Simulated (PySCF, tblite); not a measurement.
# C₂H₃ClGeP radical: geometry, infrared bands and EPR parameters

What infrared bands and EPR parameters should C₂H₃ClGeP radical (`[C]#[C][Ge@H]([PH2])[Cl]`) show?

Programs: tblite 0.8.0 and PySCF 2.14.0, with density-fitted response routines of our own. Each step states its level of theory. These are calculated values for one molecule in the gas phase, unless marked as measured. Atoms are numbered from 0 throughout.

**1. The starting structure**

8 atoms, charge 0, multiplicity 2; geometry from: force field or distance geometry start.

Bonds of the start (Å): C0–C1 1.19, C1–Ge2 1.91, Ge2–P3 2.27, Ge2–Cl4 2.18, Ge2–H5 1.54, P3–H6 1.43, P3–H7 1.46.

**2. Optimising the geometry with GFN2-xTB**

The job: settings as JSON, then the geometry in Å.

```
{"job": {"kind": "relax", "xc": "GFN2-xTB", "basis": "xTB"}, "charge": 0, "multiplicity": 2}
C     -1.550100     2.473500     0.031600
C     -1.195800     1.342900     0.076300
Ge    -0.627400    -0.472300     0.191100
P      1.553200    -0.515800    -0.453200
Cl    -1.777700    -1.634300    -1.243600
H     -0.860600    -0.963800     1.628900
H      2.020000     0.780200    -0.843300
H      2.447500    -1.001000     0.587800
```

Run with:

```
> OMP_NUM_THREADS=1 python probes_run.py task.json out
```

This one command runs all jobs of the session in turn.

The log of the run:

```text
step      E/eV     max force
  0    -398.62042    2.068
  1    -398.69583    3.191
  2    -398.87666    1.471
  3    -399.04942    1.265
  4    -399.12610    1.310
  5    -399.17487    1.041
  6    -399.21128    0.500
  7    -399.22556    0.299
  8    -399.23246    0.271
  9    -399.24188    0.267
 10    -399.24789    0.343
 11    -399.25499    0.278
 12    -399.25879    0.212
 13    -399.26135    0.179
 14    -399.26304    0.127
 15    -399.26519    0.164
 16    -399.26765    0.185
 17    -399.26959    0.136
 18    -399.27072    0.096
 19    -399.27149    0.101
 20    -399.27236    0.094
 21    -399.27337    0.120
 22    -399.27413    0.090
 23    -399.27447    0.044
 24    -399.27463    0.038
 25    -399.27480    0.044
 26    -399.27506    0.073
 27    -399.27542    0.085
 28    -399.27577    0.065
 29    -399.27598    0.028
 30    -399.27605    0.025
 31    -399.27608    0.023
 32    -399.27613    0.019
 33    -399.27621    0.031
 34    -399.27634    0.043
 35    -399.27648    0.040
 36    -399.27657    0.023
 37    -399.27660    0.016
 38    -399.27663    0.019
 39    -399.27670    0.033
 40    -399.27683    0.052
 41    -399.27710    0.071
 42    -399.27746    0.070
 43    -399.27768    0.043
 44    -399.27778    0.030
 45    -399.27784    0.030
 46    -399.27793    0.043
 47    -399.27815    0.062
 48    -399.27854    0.078
 49    -399.27908    0.087
 50    -399.27968    0.065
 51    -399.28011    0.091
 52    -399.28032    0.063
 53    -399.28053    0.058
 54    -399.28092    0.066
 55    -399.28176    0.099
 56    -399.28314    0.099
 57    -399.28407    0.183
 58    -399.28575    0.392
 59    -399.28693    0.121
 60    -399.28826    0.133
 61    -399.28863    0.396
 62    -399.29052    0.179
 63    -399.29141    0.077
 64    -399.29344    0.122
 65    -399.29576    0.177
 66    -399.29819    0.273
 67    -399.30360    0.150
 68    -399.30837    0.215
 69    -399.31024    0.131
 70    -399.31145    0.115
 71    -399.31217    0.086
 72    -399.31234    0.136
 73    -399.31273    0.065
 74    -399.31294    0.048
 75    -399.31370    0.055
 76    -399.31484    0.110
 77    -399.31613    0.150
 78    -399.31713    0.118
 79    -399.31772    0.071
 80    -399.31794    0.052
 81    -399.31808    0.043
 82    -399.31828    0.057
 83    -399.31851    0.057
 84    -399.31882    0.040
 85    -399.31916    0.030
 86    -399.31943    0.021
 87    -399.31958    0.030
 88    -399.31965    0.019
 89    -399.31969    0.042
 90    -399.31976    0.019
 91    -399.31980    0.008
```

The steps of the relaxation: (not every step is listed)

```tsv
step	energy from step 0 (eV)	largest force (eV/Å)
0	0.0000	2.0676
1	-0.0754	3.1907
2	-0.2562	1.4710
3	-0.4290	1.2651
4	-0.5057	1.3102
5	-0.5544	1.0405
6	-0.5909	0.5001
7	-0.6051	0.2987
8	-0.6120	0.2709
15	-0.6448	0.1636
22	-0.6537	0.0904
29	-0.6556	0.0284
36	-0.6561	0.0227
43	-0.6573	0.0433
50	-0.6593	0.0648
57	-0.6636	0.1831
64	-0.6730	0.1219
71	-0.6917	0.0856
78	-0.6967	0.1183
85	-0.6987	0.0299
86	-0.6990	0.0210
87	-0.6992	0.0297
88	-0.6992	0.0188
89	-0.6993	0.0420
90	-0.6993	0.0187
91	-0.6994	0.0083
```

Close pairs (by a distance rule), those that changed most:

```tsv
bond	before (Å)	after (Å)	change (Å)
P3–H7	1.456	1.391	-0.065
Ge2–Cl4	2.175	2.111	-0.065
Ge2–P3	2.274	2.334	+0.060
P3–H6	1.432	1.392	-0.039
C1–Ge2	1.906	1.940	+0.034
C0–C1	1.186	1.199	+0.013
Ge2–H5	1.537	1.536	-0.001
```

The end geometry stands in the next job.

**3. Infrared spectrum with GFN2-xTB**

The job: settings as JSON, then the geometry in Å.

```
{"job": {"kind": "ir", "xc": "GFN2-xTB", "basis": "xTB"}, "charge": 0, "multiplicity": 2}
C     -1.312185     2.461979     0.393173
C     -0.972543     1.317023     0.291290
Ge    -0.532848    -0.568681     0.172734
P      1.757536    -0.825596    -0.198383
Cl    -1.652805    -1.376801    -1.423465
H     -1.058422    -1.222402     1.459656
H      1.705617    -0.029408    -1.339546
H      2.074708     0.253299     0.619975
```

The log of the run:

```text
mode    cm-1     km/mol
  1      76.5      3.88
  2      86.7     15.28
  3      98.7      1.57
  4     103.7      4.02
  5     186.2      7.02
  6     209.1      5.67
  7     319.5      4.06
  8     370.2     54.25
  9     442.4     27.76
 10     518.8     38.53
 11     609.3    118.98
 12     680.5     38.10
 13     710.5     83.16
 14    1104.8      7.46
 15    1721.2    357.94
 16    2178.1     74.41
 17    2257.9     81.68
 18    2316.0    104.44
```

The strongest bands and the atoms that carry them (share of the mass-weighted mode):

```tsv
cm⁻¹	km/mol	atoms
370	54.2	Cl4 56 %, Ge2 35 %
519	38.5	H5 75 %, H6 17 %
609	119.0	H5 89 %
710	83.2	H6 65 %, H5 19 %
1721	357.9	H5 99 %
2178	74.4	C1 52 %, C0 48 %
2258	81.7	H6 60 %, H7 37 %
2316	104.4	H7 60 %, H6 37 %
```

**4. EPR parameters: B3LYP/def2-TZVP-core+pcH-1**

Same as in step 3 but for these lines:

```diff
@@ -1,2 +1,2 @@
-{"job": {"kind": "ir", "xc": "GFN2-xTB", "basis": "xTB"}, "charge": 0, "multiplicity": 2}
+{"job": {"kind": "epr", "basis": "pcH-1"}, "charge": 0, "multiplicity": 2}
 C     -1.312185     2.461979     0.393173
```

With the program's defaults for keys left out, this is: UKS B3LYP, def2-TZVP-core on Ge, pcH-1 on C Cl H P, non-relativistic, mean-field spin-orbit, GIAO.

The log of the run:

```text
UKS, coarse grid
  cycle   1  E = -2956.19935555  |g| = 1.44e+00
  cycle   2  E = -2949.93940800  |g| = 2.44e+00
  cycle   3  E = -2953.00931860  |g| = 2.04e+00
  cycle   4  E = -2956.21192617  |g| = 5.10e-01
  cycle   5  E = -2956.41155937  |g| = 3.95e-01
  cycle   6  E = -2956.47683956  |g| = 2.57e-01
  cycle   7  E = -2956.50593327  |g| = 1.11e-01
  cycle   8  E = -2956.51286624  |g| = 6.27e-02
  cycle   9  E = -2956.51548115  |g| = 2.61e-02
  cycle  10  E = -2956.51604463  |g| = 6.83e-03
  cycle  11  E = -2956.51613074  |g| = 3.13e-03
  cycle  12  E = -2956.51618008  |g| = 2.71e-03
  cycle  13  E = -2956.51622722  |g| = 2.17e-03
  cycle  14  E = -2956.51625858  |g| = 1.32e-03
  cycle  15  E = -2956.51627772  |g| = 9.39e-04
  cycle  16  E = -2956.51628237  |g| = 9.64e-04
UKS, final grid
  cycle   1  E = -2956.51631484  |g| = 1.77e-03
  cycle   2  E = -2956.51630742  |g| = 4.58e-03
  cycle   3  E = -2956.51631807  |g| = 4.19e-04
  cycle   4  E = -2956.51631874  |g| = 3.93e-04
  cycle   5  E = -2956.51632100  |g| = 1.64e-04
  cycle   6  E = -2956.51632156  |g| = 7.76e-05
  cycle   7  E = -2956.51632161  |g| = 4.89e-05
  cycle   8  E = -2956.51632162  |g| = 2.33e-05
  cycle   9  E = -2956.51632162  |g| = 6.57e-06
E = -2956.51632162 Eh   <S^2> = 0.7686 (exact 0.7500)
g shifts (ppm)      1          2          3
  rmc          -174       -174       -174
  gc             18          6          7
  oz_so         -20        936       2441
  total        -176        769       2275
hyperfine (MHz)  atom isotope    a_iso     a_fc   dipolar eigenvalues
    0   13C     870.54     870.74    -57.14    -56.02    113.16
    1   13C     106.28     106.32    -29.44    -28.27     57.70
    2  73Ge       1.57       1.43     -4.09      1.93      2.17
    3   31P       6.23       6.05    -10.93     -9.58     20.51
    4  35Cl      -1.14      -1.29     -1.86     -0.49      2.35
    5    1H      -3.36      -3.37     -1.14     -0.51      1.64
    6    1H       0.99       0.98     -1.06     -0.25      1.31
    7    1H       0.64       0.63     -1.21     -0.40      1.60
```

Run time: 2.3 min. Hardware: 1 thread of Arm Neoverse V2, shared host; peak memory 0.94 GiB.

Principal g values 2.00214, 2.00309, 2.00459; g(iso) = 2.00328, against 2.00232 for a free electron.

Mean a(iso) over the nuclei that a row names, and the largest dipolar term of the row (other rows stand at the frozen geometry):

```tsv
nuclei	isotope	a(iso) (MHz)	a(iso) (G, at g = 2.0023)	largest dipolar term (MHz)
C0	13C	870.5	310.6	113.2
C1	13C	106.3	37.9	57.7
P3	31P	6.2	2.2	20.5
H5	1H	-3.4	-1.2	1.6
Ge2	73Ge	1.6	0.6	-4.1
Cl4	35Cl	-1.1	-0.4	2.4
H6, H7	1H	0.8	0.3	1.6
```

Mulliken spin populations:

```tsv
atom	value (e)
C0	1.10
C1	-0.16
Ge2	0.04
P3	0.03
Cl4	0.00
H5	0.00
H6	0.00
H7	0.00
```

In first order the couplings over 0.8 MHz of 31P, 1H, 35Cl give 48 distinct lines over 5.2 G, if the averaged nuclei exchange fast; the same motion can average rows kept apart here too.

Orbitals, density, ELF and potential are computed afterwards from the orbital file.

ELF in a plane through or near 2 of the atoms.

Values, 10 rows by 14 columns:
```
0.00 0.00 0.00 0.00 0.00 0.00 0.00 0.00 0.00 0.00 0.00 0.00 0.00 0.00
0.00 0.00 0.00 0.00 0.00 0.00 0.00 0.00 0.04 0.19 0.28 0.15 0.01 0.00
0.00 0.00 0.00 0.00 0.01 0.00 0.00 0.13 0.50 0.79 0.91 0.87 0.42 0.01
0.00 0.00 0.01 0.06 0.17 0.08 0.01 0.33 0.77 0.68 0.46 0.83 0.53 0.02
0.00 0.05 0.16 0.33 0.55 0.32 0.10 0.37 0.65 0.18 0.79 0.59 0.24 0.00
0.01 0.43 0.76 0.73 0.22 0.59 0.64 0.17 0.30 0.54 0.30 0.11 0.01 0.00
0.00 0.38 0.81 0.89 0.68 0.39 0.32 0.22 0.47 0.37 0.12 0.01 0.00 0.00
0.00 0.00 0.10 0.28 0.09 0.02 0.19 0.74 0.80 0.81 0.59 0.10 0.00 0.00
0.00 0.00 0.00 0.00 0.00 0.01 0.22 0.61 0.73 0.59 0.29 0.01 0.00 0.00
0.00 0.00 0.00 0.00 0.00 0.00 0.00 0.03 0.05 0.02 0.00 0.00 0.00 0.00
```
The map spans 9.4 Å across and 9.5 Å up, centred on the molecule. Atoms in the plane (x, y in Å): C0 (2.1, 1.9), C1 (1.4, 0.9).

On the surface of density 0.002 e/bohr³ the electrostatic potential runs from -0.66 V near C0 to 1.55 V near H5.

The spin density lies nearest to C0 81 %; C1 15 % (both signs).

**5. Results**

| quantity | value |
| --- | --- |
| strongest single infrared mode (GFN2-xTB) | 1721 cm⁻¹, 358 km/mol |
| zero-point energy (GFN2-xTB) | 20.0 kcal/mol |
| g(iso) (B3LYP) | 2.00328 |
| ⟨S²⟩ | 0.769 (exact 0.75) |
| largest a(iso) (averaged by class) | 13C on C0, 870.5 MHz |
| potential on the surface of density 0.002 e/bohr³, 1st and 99th percentile | -0.66 V and 1.55 V |

Relaxing lowered the energy by 0.699 eV in 91 steps; the close pair that moved most is P3–H7, from 1.456 to 1.391 Å. No mode is imaginary among the 18: a minimum at this level. The strongest single mode, at 1721 cm⁻¹, moves mainly H5. GFN2-xTB is a fitted tight-binding method: band positions and strengths are rough. Its intensities can rank the bands wrongly. Most of the unpaired spin sits on C0 (1.10 e). The isotropic g lies 1.0 ppt above the free-electron value. The hyperfine terms hold no scalar relativity, which the heavier nuclei need. These values are for one conformer; the search (at its own cheap level) found 1 more, at 0.83 kcal/mol, and measured spectra average over such forms.
